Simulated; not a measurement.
# NaGa3: the cost of one run

Method: DFT PBEsol, scalar-relativistic, plane waves, PAW.

## Step 1: Starting point

The structure is cubic, space group Pm-3m (No. 221). Conventional cell: a = 4.275 Å, b = 4.275 Å, c = 4.275 Å, α = 90.00°, β = 90.00°, γ = 90.00°. Na (site symmetry m-3m) is surrounded by 12 Ga at 3.02 Å. Around Ga (site symmetry 4/mmm) lie 4 Na at 3.02 Å and 8 Ga at 3.02 Å.

As a file:

```cif
data_structure
_symmetry_space_group_name_H-M 'Pm-3m'
_symmetry_Int_Tables_number 221
_cell_length_a 4.2753
_cell_length_b 4.2753
_cell_length_c 4.2753
_cell_angle_alpha 90.000
_cell_angle_beta 90.000
_cell_angle_gamma 90.000
_cell_volume 78.15
loop_
_atom_site_label
_atom_site_type_symbol
_atom_site_symmetry_multiplicity
_atom_site_Wyckoff_symbol
_atom_site_fract_x
_atom_site_fract_y
_atom_site_fract_z
_atom_site_occupancy
Na1 Na 1 a 0.00000 0.00000 0.00000 1
Ga1 Ga 3 c 0.00000 0.50000 0.50000 1
```

The structure comes from the Materials Project (structure only).

## Step 2: A change within a subgroup

What differs from the listed cell: strain xx, yy, zz, yz, xz, xy = +5.7, +2.7, +2.7, -1.5, -0.5, +0.5 %; atoms moved by 0.15 Å root mean square, at most 0.19 Å.

File input.yaml:

```yaml
crystal:
  lattice:
    - [4.5190803044, 0.0206926601, -0.0206926601]
    - [0.0206926601, 4.3908200144, -0.0630185558]
    - [-0.0206926601, -0.0630185558, 4.3908200144]
  atoms:
    - { symbol: Na, position: [0.0, -0.0313668002, -0.0313668002] }
    - { symbol: Ga, position: [0.0, 0.5317800423, 0.5317800423] }
    - { symbol: Ga, position: [0.4847032096, 0.0106094919, 0.488977266] }
    - { symbol: Ga, position: [0.5152967904, 0.488977266, 0.0106094919] }
basis:
  ecutwfc: 420
kpoints:
  mp_grid: { grid: [8, 8, 8] }
hamiltonian:
  xc: pbesol
scf:
  occupations: { method: gaussian, width: 0.1 }
output:
  forces: true
  stress: true
  eigenvalues: true
```

Started as:

```bash
$ dft run input.yaml --threads 1 --pin off --max-ram 1331MiB --backend cpu --events-out ev --progress --plain --runs-dir out
```

What time and memory should one allow on 1 thread of an x86-64 CPU, shared host?

About 73 s, with a peak of 0.55 GiB.
